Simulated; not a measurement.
# NaTa2: one candidate structure, part 2 of 2

Aim: relax NaTa2 from this start, ThCu2 type (P6/mmm, No. 191), and see where it ends.

DFT PBE, scalar-relativistic, plane waves, PAW. Earlier steps stand in the parts before.

### Step 4. Full relaxation

File input.yaml:

```yaml
crystal:
  lattice:
    - [5.0053470256, 0.0, 0.0]
    - [-2.5026735128, 4.3347576789, 0.0]
    - [0.0, 0.0, 2.7544791188]
  atoms:
    - { symbol: Na, position: [0.0, 0.0, 0.0] }
    - { symbol: Ta, position: [0.3333333333, 0.6666666667, 0.5] }
    - { symbol: Ta, position: [0.6666666667, 0.3333333333, 0.5] }
basis:
  ecutwfc: 420
kpoints:
  mp_grid: { grid: [12, 12, 16] }
hamiltonian:
  xc: pbe
scf:
  occupations: { method: gaussian, width: 0.1 }
output:
  forces: true
  stress: true
  eigenvalues: true
relax:
  adjacent_minimum: "off"
  f_tol: 0.01
  max_steps: 80
  cell: { stress_tol: 0.05 }
```

Launch:

```
$ dft run input.yaml --threads 1 --pin off --max-ram 2560MiB --backend cpu --events-out ev --progress --plain --runs-dir out
```

The log of the run:

```text
Warning: RAYON_NUM_THREADS=1 ignored (pool sized by the plan → 1); use --threads N
Engine: dft, aarch64-unknown-linux-gnu
Pseudopotentials: kind: paw
Pseudopotential: Na, paw, valence charge 9, recommended cutoff 420 eV (normal), Na.paw
Pseudopotential: Ta, paw, valence charge 13, recommended cutoff 420 eV (normal), Ta.paw
Functional definition: PBE
  parameter kappa = 0.804
  parameter beta = 0.06672455060314922
  exchange = pbe_x(kappa = kappa, mu = beta*pi^2/3)
  correlation = pbe_c(beta = beta)
Crystal: 3 atoms, lattice volume = 59.764 Å³
Basis set: ecut = 420 eV, 1179 PW (Γ), exchange–correlation on 72×72×40 points (8 copies of the dense FFT grid, shifted against one another)
Bands: 22, of which v1, the nominal top of the filled ones, is band 18 counted from 1 (17 counted from 0)
Symmetry: 24 space group operations
Space group: P6/mmm (ITA 191), of the structure as read, at distance tolerance 3.9e-5 Å
k-points: 171 of 2304
Non-local potential: Na, projectors of the file, l = 0: 3, l = 1: 2, l = 2: 1
Non-local potential: Ta, projectors of the file, l = 0: 3, l = 1: 2, l = 2: 2, l = 3: 1
PAW form: soft (Blöchl's): semilocal exchange-correlation on the pseudo side does not see the compensation charge
PAW one-centre angular grid: Na, 110 points (default); XC on 64 Gauss nodes
PAW one-centre angular grid: Ta, 590 points (default); XC on 64 Gauss nodes
Initial density: superposition of atomic densities (neutral atoms: chi_scale 0, normalization atom), corrected by the library's trained network
Initial wavefunctions: pseudopotential atomic-orbital guess
Functional: x = pbe(κ = 0.804, μ = 0.2195149727645171), c = pbe(β = 0.06672455060314922)
SCF iter   1: F=—  HF=-21347.951331 eV  |F-HF|=—  |Δ(HF+E_count)|=         —  Δρ=7.75e-3  dr2=3.75e-2  ethr=1.77e-3  ⟨swp⟩=5.0  Hψ=15823  notcnv=0
preconditioner: auto → none  [metal: Δε(μ)=0.009 eV  Ē_g=3.737 eV  σ=0.100 eV  W_gap=0.05  n_scr=8 (ndim 8)  ℏωp=15.9 eV  f_vac=0.000  D(μ)=3.52/eV (n_scr^D=32)  sad-step TF]
SCF iter   2: F=—  HF=-21347.942844 eV  |F-HF|=—  |Δ(HF+E_count)|=   8.49e-3  Δρ=3.94e-3  dr2=1.05e-2  ethr=1.07e-4  ⟨swp⟩=1.1  Hψ=5167  notcnv=0
SCF iter   3: F=—  HF=-21347.940073 eV  |F-HF|=—  |Δ(HF+E_count)|=   2.77e-3  Δρ=3.15e-4  dr2=4.27e-5  ethr=3.00e-5  ⟨swp⟩=2.4  Hψ=5459  notcnv=0
SCF iter   4: F=—  HF=-21347.940077 eV  |F-HF|=—  |Δ(HF+E_count)|=   3.24e-6  Δρ=7.92e-5  dr2=6.29e-6  ethr=1.22e-7  ⟨swp⟩=2.0  Hψ=6470  notcnv=0
iter 5 did not close the SCF: its close was put off for the readings that it lacked (scf_convergence_deferred on its scf_iter line)
SCF iter   5: F=-21347.940075 eV  HF=-21347.940075 eV  |F-HF|=8.05e-9  |Δ(HF+E_count)|=   2.03e-6  Δρ=1.19e-5  dr2=3.45e-8  ethr=1.80e-8  ⟨swp⟩=2.2  Hψ=5532  notcnv=0
SCF iter   6: F=-21347.940075 eV  HF=-21347.940075 eV  |F-HF|=1.51e-9  |Δ(HF+E_count)|=   1.57e-8  Δρ=2.62e-6  dr2=1.96e-9  ethr=9.86e-11  ⟨swp⟩=2.3  Hψ=14051  notcnv=0
SCF 1 converged in 6 iterations: F = -21347.940075 eV  dr2 = 1.96e-9
relax step   1: F+E_penalty+E_count = -21347.94007457 eV  Δ(F+E_penalty+E_count) = +0.000e0 eV  max|allowed force component| = 2.961e-16 eV/Å  Δτ_max = 0.0000 Å  P = -0.241 GPa  Ω = 59.764 Å³  (6 SCF iters, dr2 threshold 1.00e-7 eV, accepted)
Crystal: 3 atoms, lattice volume = 59.178 Å³
Basis set: ecut = 420 eV, 1191 PW (Γ), exchange–correlation on 72×72×40 points (8 copies of the dense FFT grid, shifted against one another)
Initial density: handed on by an earlier stage of this run
Initial wavefunctions: those handed on with the density
iter 1 solved again at ethr=3.78e-6 eV; its pass at ethr=3.10e-3 eV (dr2=1.32e-3 eV) is discarded
SCF iter   1: F=—  HF=-21347.942555 eV  |F-HF|=—  |Δ(HF+E_count)|=         —  Δρ=1.50e-3  dr2=1.53e-3  ethr=3.78e-6  ⟨swp⟩=2.1  Hψ=22214  notcnv=0
preconditioner: auto → none  [metal: Δε(μ)=0.001 eV  Ē_g=3.750 eV  σ=0.100 eV  W_gap=0.01  n_scr=8 (ndim 8)  ℏωp=16.0 eV  f_vac=0.000  D(μ)=3.62/eV (n_scr^D=32)]
SCF iter   2: F=—  HF=-21347.942081 eV  |F-HF|=—  |Δ(HF+E_count)|=   4.74e-4  Δρ=3.83e-4  dr2=4.40e-5  ethr=3.78e-6  ⟨swp⟩=2.1  Hψ=4722  notcnv=0
SCF iter   3: F=—  HF=-21347.942077 eV  |F-HF|=—  |Δ(HF+E_count)|=   4.39e-6  Δρ=1.46e-4  dr2=3.94e-6  ethr=1.26e-7  ⟨swp⟩=2.0  Hψ=4650  notcnv=0
iter 4 did not close the SCF: its close was put off for the readings that it lacked (scf_convergence_deferred on its scf_iter line)
SCF iter   4: F=-21347.942079 eV  HF=-21347.942079 eV  |F-HF|=7.90e-8  |Δ(HF+E_count)|=   2.40e-6  Δρ=2.41e-5  dr2=1.28e-7  ethr=1.12e-8  ⟨swp⟩=2.0  Hψ=4592  notcnv=0
iter 5 did not close the SCF: its close was put off for the readings that it lacked (scf_convergence_deferred on its scf_iter line)
SCF iter   5: F=-21347.942079 eV  HF=-21347.942079 eV  |F-HF|=4.07e-10  |Δ(HF+E_count)|=   9.79e-8  Δρ=2.31e-6  dr2=1.94e-9  ethr=3.66e-10  ⟨swp⟩=2.3  Hψ=5550  notcnv=0
SCF iter   6: F=-21347.942079 eV  HF=-21347.942079 eV  |F-HF|=1.09e-11  |Δ(HF+E_count)|=  9.09e-11  Δρ=4.85e-7  dr2=7.33e-11  ethr=5.53e-12  ⟨swp⟩=1.0  Hψ=11015  notcnv=0
SCF 2 converged in 6 iterations: F = -21347.942079 eV  dr2 = 7.33e-11
relax step   2: F+E_penalty+E_count = -21347.94207938 eV  Δ(F+E_penalty+E_count) = -2.005e-3 eV  max|allowed force component| = 7.401e-17 eV/Å  Δτ_max = 0.0000 Å  P = +0.571 GPa  Ω = 59.178 Å³  energy of the carried Pulay correction = +1.229e-4 eV  (6 SCF iters, dr2 threshold 3.00e-7 eV, accepted)
Crystal: 3 atoms, lattice volume = 59.603 Å³
iter 1 solved again at ethr=1.68e-7 eV; its pass at ethr=3.10e-3 eV (dr2=5.89e-5 eV) is discarded
SCF iter   1: F=—  HF=-21347.942555 eV  |F-HF|=—  |Δ(HF+E_count)|=         —  Δρ=2.10e-4  dr2=5.79e-5  ethr=1.68e-7  ⟨swp⟩=3.2  Hψ=21147  notcnv=0
preconditioner: auto → none  [metal: Δε(μ)=0.014 eV  Ē_g=3.727 eV  σ=0.100 eV  W_gap=0.08  n_scr=8 (ndim 8)  ℏωp=16.0 eV  f_vac=0.000  D(μ)=3.69/eV (n_scr^D=32)]
SCF iter   2: F=—  HF=-21347.942533 eV  |F-HF|=—  |Δ(HF+E_count)|=   2.11e-5  Δρ=7.89e-5  dr2=2.30e-6  ethr=1.65e-7  ⟨swp⟩=2.0  Hψ=4719  notcnv=0
iter 3 did not close the SCF: its close was put off for the readings that it lacked (scf_convergence_deferred on its scf_iter line)
SCF iter   3: F=-21347.942534 eV  HF=-21347.942534 eV  |F-HF|=1.64e-7  |Δ(HF+E_count)|=   5.15e-7  Δρ=2.86e-5  dr2=2.39e-7  ethr=6.58e-9  ⟨swp⟩=2.5  Hψ=6263  notcnv=0
iter 4 did not close the SCF: its close was put off for the readings that it lacked (scf_convergence_deferred on its scf_iter line)
SCF iter   4: F=-21347.942534 eV  HF=-21347.942534 eV  |F-HF|=1.84e-9  |Δ(HF+E_count)|=   1.81e-7  Δρ=5.30e-6  dr2=1.06e-8  ethr=6.81e-10  ⟨swp⟩=2.6  Hψ=5868  notcnv=0
iter 5 did not close the SCF: its close was put off for the readings that it lacked (scf_convergence_deferred on its scf_iter line)
SCF iter   5: F=-21347.942534 eV  HF=-21347.942534 eV  |F-HF|=3.27e-11  |Δ(HF+E_count)|=   1.79e-9  Δρ=5.90e-7  dr2=1.23e-10  ethr=3.04e-11  ⟨swp⟩=2.0  Hψ=6345  notcnv=0
SCF iter   6: F=-21347.942534 eV  HF=-21347.942534 eV  |F-HF|=3.64e-12  |Δ(HF+E_count)|=  3.64e-12  Δρ=1.45e-7  dr2=5.50e-12  ethr=1.00e-12  ⟨swp⟩=1.0  Hψ=8364  notcnv=0
SCF 3 converged in 6 iterations: F = -21347.942534 eV  dr2 = 5.50e-12
relax step   3: F+E_penalty+E_count = -21347.94253419 eV  Δ(F+E_penalty+E_count) = -4.548e-4 eV  max|allowed force component| = 4.256e-16 eV/Å  Δτ_max = 0.0000 Å  P = -0.154 GPa  Ω = 59.603 Å³  energy of the carried Pulay correction = +3.636e-5 eV  (6 SCF iters, dr2 threshold 3.00e-7 eV, accepted)
Crystal: 3 atoms, lattice volume = 59.519 Å³
iter 1 solved again at ethr=1.02e-8 eV; its pass at ethr=3.10e-3 eV (dr2=3.58e-6 eV) is discarded
SCF iter   1: F=—  HF=-21347.942619 eV  |F-HF|=—  |Δ(HF+E_count)|=         —  Δρ=1.02e-4  dr2=7.87e-6  ethr=1.02e-8  ⟨swp⟩=3.1  Hψ=22061  notcnv=0
preconditioner: auto → none  [metal: Δε(μ)=0.016 eV  Ē_g=3.733 eV  σ=0.100 eV  W_gap=0.09  n_scr=8 (ndim 8)  ℏωp=16.0 eV  f_vac=0.000  D(μ)=3.68/eV (n_scr^D=32)]
SCF iter   2: F=—  HF=-21347.942610 eV  |F-HF|=—  |Δ(HF+E_count)|=   8.70e-6  Δρ=3.17e-5  dr2=1.84e-7  ethr=1.02e-8  ⟨swp⟩=2.2  Hψ=5558  notcnv=0
iter 3 did not close the SCF: its close was put off for the readings that it lacked (scf_convergence_deferred on its scf_iter line)
SCF iter   3: F=-21347.942610 eV  HF=-21347.942610 eV  |F-HF|=3.23e-8  |Δ(HF+E_count)|=   1.09e-7  Δρ=1.43e-5  dr2=3.78e-8  ethr=5.24e-10  ⟨swp⟩=1.3  Hψ=4469  notcnv=0
iter 4 did not close the SCF: its close was put off for the readings that it lacked (scf_convergence_deferred on its scf_iter line)
SCF iter   4: F=-21347.942610 eV  HF=-21347.942610 eV  |F-HF|=3.09e-10  |Δ(HF+E_count)|=   3.51e-8  Δρ=1.07e-6  dr2=4.48e-10  ethr=1.08e-10  ⟨swp⟩=2.0  Hψ=4659  notcnv=0
iter 5 did not close the SCF: its close was put off for the readings that it lacked (scf_convergence_deferred on its scf_iter line)
SCF iter   5: F=-21347.942610 eV  HF=-21347.942610 eV  |F-HF|=1.09e-11  |Δ(HF+E_count)|=  5.82e-11  Δρ=2.53e-7  dr2=1.67e-11  ethr=1.28e-12  ⟨swp⟩=2.0  Hψ=6437  notcnv=0
SCF iter   6: F=-21347.942610 eV  HF=-21347.942610 eV  |F-HF|=0.00e0  |Δ(HF+E_count)|=    0.00e0  Δρ=3.00e-8  dr2=2.39e-13  ethr=1.00e-12  ⟨swp⟩=1.0  Hψ=8208  notcnv=0
SCF 4 converged in 6 iterations: F = -21347.942610 eV  dr2 = 2.39e-13
relax step   4: F+E_penalty+E_count = -21347.94261037 eV  Δ(F+E_penalty+E_count) = -7.619e-5 eV  max|allowed force component| = 1.696e-16 eV/Å  Δτ_max = 0.0000 Å  P = -0.001 GPa  Ω = 59.519 Å³  energy of the carried Pulay correction = +5.316e-5 eV  (6 SCF iters, dr2 threshold 1.63e-7 eV, accepted)
Initial wavefunctions: pseudopotential atomic-orbital guess (no wavefunctions were taken with the density)
iter 1 solved again at ethr=3.47e-8 eV; its pass at ethr=3.10e-3 eV (dr2=1.21e-5 eV) is discarded
SCF iter   1: F=—  HF=-21347.942566 eV  |F-HF|=—  |Δ(HF+E_count)|=         —  Δρ=3.78e-5  dr2=2.64e-8  ethr=3.47e-8  ⟨swp⟩=3.1  Hψ=25548  notcnv=0
SCF iter   2: F=—  HF=-21347.942563 eV  |F-HF|=—  |Δ(HF+E_count)|=   3.52e-6  Δρ=1.89e-5  dr2=6.70e-9  ethr=7.54e-11  ⟨swp⟩=2.2  Hψ=6815  notcnv=0
SCF iter   3: F=—  HF=-21347.942563 eV  |F-HF|=—  |Δ(HF+E_count)|=   8.38e-7  Δρ=1.35e-6  dr2=8.52e-10  ethr=1.91e-11  ⟨swp⟩=2.8  Hψ=6732  notcnv=0
SCF iter   4: F=—  HF=-21347.942563 eV  |F-HF|=—  |Δ(HF+E_count)|=   1.09e-9  Δρ=3.05e-7  dr2=3.07e-11  ethr=2.44e-12  ⟨swp⟩=2.0  Hψ=6349  notcnv=0
iter 5 did not close the SCF: its close was put off for the readings that it lacked (scf_convergence_deferred on its scf_iter line)
SCF iter   5: F=-21347.942563 eV  HF=-21347.942563 eV  |F-HF|=3.64e-12  |Δ(HF+E_count)|=  4.73e-11  Δρ=4.98e-8  dr2=1.20e-12  ethr=1.00e-12  ⟨swp⟩=1.0  Hψ=3762  notcnv=0
iter 6 did not close the SCF: its close was put off for the readings that it lacked (scf_convergence_deferred on its scf_iter line)
SCF iter   6: F=-21347.942563 eV  HF=-21347.942563 eV  |F-HF|=1.09e-11  |Δ(HF+E_count)|=  1.09e-11  Δρ=1.17e-8  dr2=3.55e-14  ethr=1.00e-12  ⟨swp⟩=1.0  Hψ=3762  notcnv=0
iter 7 did not close the SCF: its close was put off for the readings that it lacked (scf_convergence_deferred on its scf_iter line)
SCF iter   7: F=-21347.942563 eV  HF=-21347.942563 eV  |F-HF|=7.28e-12  |Δ(HF+E_count)|=  2.18e-11  Δρ=4.16e-9  dr2=8.69e-15  ethr=1.00e-12  ⟨swp⟩=1.0  Hψ=3762  notcnv=0
iter 8 did not close the SCF: its close was put off for the readings that it lacked (scf_convergence_deferred on its scf_iter line)
SCF iter   8: F=-21347.942563 eV  HF=-21347.942563 eV  |F-HF|=0.00e0  |Δ(HF+E_count)|=  7.28e-12  Δρ=7.47e-10  dr2=1.77e-16  ethr=1.00e-12  ⟨swp⟩=1.0  Hψ=3762  notcnv=0
SCF iter   9: F=-21347.942563 eV  HF=-21347.942563 eV  |F-HF|=1.46e-11  |Δ(HF+E_count)|=  1.46e-11  Δρ=1.89e-10  dr2=2.10e-17  ethr=1.00e-12  ⟨swp⟩=1.7  Hψ=8452  notcnv=0
SCF 5 converged in 9 iterations: F = -21347.942563 eV  dr2 = 2.10e-17
relax step   5: F+E_penalty+E_count = -21347.94256346 eV  Δ(F+E_penalty+E_count) = +4.692e-5 eV  max|allowed force component| = 9.869e-17 eV/Å  Δτ_max = 0.0000 Å  P = -0.002 GPa  Ω = 59.519 Å³  stress off target by 4.10e-3 GPa  SCF on the basis re-selected at this cell (its energy is not comparable with the rows above)  (9 SCF iters)
basis re-selected at this cell: Δ(F+E_penalty+E_count) = +4.692e-5 eV, ΔP = -0.001 GPa vs the last step (what re-selecting the basis moved, of the pressure what is left beyond the Pulay correction that the steps carried, after the strain that the cell walked since its last selection, with what the two solves' SCF thresholds leave and, on support functions, any second-order correction that the steps lacked; it is no measure of the basis error at this ecutwfc). This SCF's stress stands 4.10e-3 GPa from its target on what of the cell is left free (relax.cell.stress_tol is 5.00e-2 GPa) and its largest allowed force component is 9.87e-17 eV/Å (relax.f_tol is 1.00e-2 eV/Å): within both
SCF converged after 9 iterations
Free energy (F): -21347.942563 eV
Harris-Foulkes:  -21347.942563 eV  (|F-HF|=1.46e-11)
Internal energy: -21347.924185 eV  (E = F + TS)
E sigma→0 (E₀):  -21347.933374 eV
Entropy (-TS):   -0.018379 eV (-6.126 meV/atom)
Fermi energy:    12.580182 eV
--- Per-component energies (eV) ---
  E_band       = -495.486945
  E_kinetic    = 848.895216
  E_local      = -2532.322636  (includes V_loc(G=0)·N_el)
  E_nonlocal   = 146.590850
  E_hartree    = 880.001964
  E_xc         = -473.269958
  E_vxc        = -454.759445  (∫ρ·V_xc dr)
  E_paw        = -17055.526842  (= ΣΔE_a)
  E_vpaw       = -263.895129  (= ΣTr[D̂ρ^β])
  E_aug_tail   = 0.000274  (compensation charges beyond the density's cutoff)
  E_ewald      = -3162.293052
  E_smearing   = -0.018379  (= −TS)
  E_closure    = -0.000000  (closes the sum)
  Σ components = -21347.942563   (vs F -21347.942563, Δ=0.00e0)
--- Forces (eV/Å), atoms counted from 1 ---
  atom   1  Na     0.00000000     0.00000000     0.00000000
  atom   2  Ta     0.00000000     0.00000000     0.00000000
  atom   3  Ta    -0.00000000    -0.00000000    -0.00000000
  max |Σ_I F_I| component: 9.25e-18 eV/Å
--- Stress (GPa, compression-positive) ---
       -0.004102      -0.000000       0.000000
       -0.000000      -0.004102      -0.000000
        0.000000      -0.000000       0.001572
  P = ⅓ Tr σ = -0.0022 GPa (-0.022 kbar)
--- Band table (eV; the first three rows and the last of 171) ---
  k-point 0: bands = ["-54.8482", "-54.7772", "-38.5237", "-21.5827", "-21.5827", "-21.0759", "-21.0759", "-20.8978", "-20.8022", "-10.4525", "-10.4525", "-10.3684", "6.0657", "10.4317", "10.6182", "11.7316", "11.7316", "12.4238", "12.4238", "15.9759", "15.9759", "17.6170"]
  k-point 1: bands = ["-54.8454", "-54.7745", "-38.5226", "-21.5779", "-21.5779", "-21.0720", "-21.0720", "-20.9407", "-20.8427", "-10.4509", "-10.4509", "-10.3803", "6.1834", "10.5581", "10.8361", "11.7661", "11.7661", "12.3988", "12.3988", "15.5241", "15.5241", "17.4222"]
  k-point 2: bands = ["-54.8374", "-54.7667", "-38.5195", "-21.5640", "-21.5640", "-21.0615", "-21.0606", "-21.0606", "-20.9569", "-10.4464", "-10.4464", "-10.4142", "6.5198", "10.9285", "11.4794", "11.8672", "11.8672", "12.2947", "12.2947", "14.8113", "14.8113", "16.8206"]
  k-point 170: bands = ["-54.7396", "-54.7396", "-38.4945", "-21.8744", "-21.8744", "-21.5113", "-21.2142", "-21.2142", "-20.9089", "-10.6725", "-10.4107", "-10.4107", "9.5688", "11.0062", "11.0062", "11.7680", "12.1625", "12.1625", "14.3935", "15.3967", "15.3967", "16.1415"]
--- Relaxed structure (4 steps of the walk, 4 accepted, 1 SCFs on fresh bases) ---
  F+E_penalty+E_count = -21347.94256346 eV   max|allowed force component| = 9.869e-17 eV/Å   (the final SCF, on the basis selected at the relaxed cell)
  cell:  # Å, volume = 59.5191 Å³
    - [4.978022745822761, 2.63000900103454e-33, -1.6437556256465875e-34]
    - [-2.4890113729113805, 4.311094158499276, 1.1304971122562105e-19]
    - [-9.04570756854694e-35, 7.183632673912509e-20, 2.7733981346814103]
  atoms:
    - { symbol: Na, position: [-3.6566477810940516e-35, -2.9311414313568084e-35, -1.448908652612274e-70] }
    - { symbol: Ta, position: [0.33333333333333337, 0.6666666666666667, 0.5] }
    - { symbol: Ta, position: [0.6666666666666667, 0.33333333333333337, 0.5] }
```

Wall time 56 s (1 thread of Arm Neoverse V2, shared host); peak memory 0.46 GiB.

Relaxation path:

```csv
step,E - E(step 1) (eV/cell),largest force component (eV/Å),pressure (GPa),volume (Å³)
1,0.0000,0.0000,-0.24,59.76
2,-0.0020,0.0000,0.57,59.18
3,-0.0025,0.0000,-0.15,59.60
4,-0.0025,0.0000,0.00,59.52
5,-0.0025,0.0000,0.00,59.52
```

Step 1 is the start. Step 5 repeats the geometry before it on a plane-wave basis chosen anew for that cell, so its energy need not be comparable with the rows above.

|  | before | after | change |
| --- | --- | --- | --- |
| a (Å) | 5.005 | 4.978 | -0.5 % |
| b (Å) | 5.005 | 4.978 | -0.5 % |
| c (Å) | 2.754 | 2.773 | +0.7 % |
| volume (Å³/atom) | 19.92 | 19.84 | -0.4 % |
| shortest distance (Å) | 2.754 | 2.773 | +0.7 % |
| space group (0.01 Å) | P6/mmm | P6/mmm | same |

Forces and stress were held to the start's 24 operations: a distortion of lower symmetry was not tested.

### Step 5. Results

The summary covers parts 1 to 2. Changes of volume or cell count from the first structure of part 1.

Formation energies count from the elements, computed with the same settings in runs not shown here.

```
                          quantity                                                                       value
                              cell  a = 4.978 Å, b = 4.978 Å, c = 2.773 Å, α = 90.00°, β = 90.00°, γ = 120.00°
                       space group                                                            P6/mmm (No. 191)
                            volume                                                               19.84 Å³/atom
                   gap on the mesh                                                                none (metal)
formation energy from the elements                                                              +0.994 eV/atom
```

**Reading.** The space group stayed P6/mmm, and from the first guess the volume went from 17.49 to 19.84 Å³/atom. The formation energy of +0.99 eV/atom is positive, so the elements lie lower than this structure; another structure of the compound can lie lower. The runs treat Ta without spin-orbit coupling.
